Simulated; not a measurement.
# LaAl2N3: one candidate of a structure search, part 4 of 4

Where does this trial cell of LaAl2N3 go when cell and atoms are let free?

DFT PBE, scalar-relativistic, plane waves, PAW. The steps go on from the part before.

### Step 5. Changing settings: occupations.method methfessel_paxton, occupations.width 0.025, lower_state_search off

File input.yaml:

```yaml
crystal:
  lattice:
    - [4.6627520209, 0.0, 0.0]
    - [-2.3313760105, 4.0380617017, 0.0]
    - [0.0, 0.0, 9.4544833172]
  atoms:
    - { symbol: La, position: [0.0, 0.0, 0.0] }
    - { symbol: Al, position: [0.0, 0.0, 0.3596237902] }
    - { symbol: Al, position: [0.0, 0.0, 0.6403762098] }
    - { symbol: "N", position: [0.5, 0.0, 0.0] }
    - { symbol: "N", position: [0.0, 0.5, 0.0] }
    - { symbol: "N", position: [0.5, 0.5, 0.0] }
basis:
  ecutwfc: 420
kpoints:
  mp_grid: { grid: [12, 12, 4] }
hamiltonian:
  xc: pbe
scf:
  occupations: { method: methfessel_paxton, width: 0.025 }
  lower_state_search: "off"
output:
  forces: true
  eigenvalues: true
  stress: true
```

Launch:

```sh
> dft run input.yaml --threads 1 --pin off --max-ram 2560MiB --backend cpu --events-out ev --progress --plain --runs-dir out
```

Log, cut to the lines that bear on the results:

```text
Warning: RAYON_NUM_THREADS=1 ignored (pool sized by the plan → 1); use --threads N
[...]
Pseudopotentials: kind: paw
Pseudopotential: La, paw, valence charge 11, recommended cutoff 420 eV (normal), La.paw
Pseudopotential: Al, paw, valence charge 3, recommended cutoff 420 eV (normal), Al.paw
Pseudopotential: N, paw, valence charge 5, recommended cutoff 420 eV (normal), N.paw
Functional definition: PBE
[...]
Crystal: 6 atoms, lattice volume = 178.014 Å³
[...]
  atom   3  Al     0.00000000     0.00000000     0.03515313
  atom   4  N      0.00000000     0.00000000    -0.00000000
  atom   5  N      0.00000000     0.00000000     0.00000000
  atom   6  N      0.00000000    -0.00000000    -0.00000000
[...]
--- Stress (GPa, compression-positive) ---
        0.008626      -0.000000      -0.000000
        0.000000       0.008626       0.000000
       -0.000000       0.000000      -0.029761
  P = ⅓ Tr σ = -0.0042 GPa (-0.042 kbar)
--- Band table (eV; the first three rows and the last of 57) ---
[... band rows left out ...]
[...]
```

Run time: 12 s. Hardware: 1 thread of Intel Xeon Platinum 8488C (Sapphire Rapids), shared host; peak memory 0.57 GiB.

```tsv
run	ending	energy change	pressure (GPa)	gap (eV)	force (eV/Å)	cycles	time
step 4	converged	0	0.0	0.00	0.00	-	56 s
variant	converged	+0.6 meV/atom (σ→0)	0.0	0.00	0.04	15	12 s
```

Changing the smearing and search for lower states moves the energy by +0.6 meV/atom (σ→0 values), and the largest force goes from 0.00 to 0.04 eV/Å.

### Step 6. Outcome

This closing draws on all 4 parts. Changes of volume or cell count from the first structure of part 1.

```
                                                              quantity                                                                       value
                                symmetry at the end (tolerance 0.05 Å)                                                space group P6/mmm (No. 191)
                                                     conventional cell  a = 4.663 Å, b = 4.663 Å, c = 9.454 Å, α = 90.00°, β = 90.00°, γ = 120.00°
                                                                volume                                                               29.67 Å³/atom
energy over the elements (uncorrected; H, N, O, F and Cl as molecules)                                                               +1.91 eV/atom
                                                       gap on the mesh                                                                none (metal)
```

The space group P6/mmm (No. 191) is kept, and the volume per atom grows by 81.8 % from the first guess. With a positive formation energy it can't be a ground state. No finished test with a distortion of lower symmetry is shown, so the end may be a saddle point. Spin-orbit coupling is left out for La.
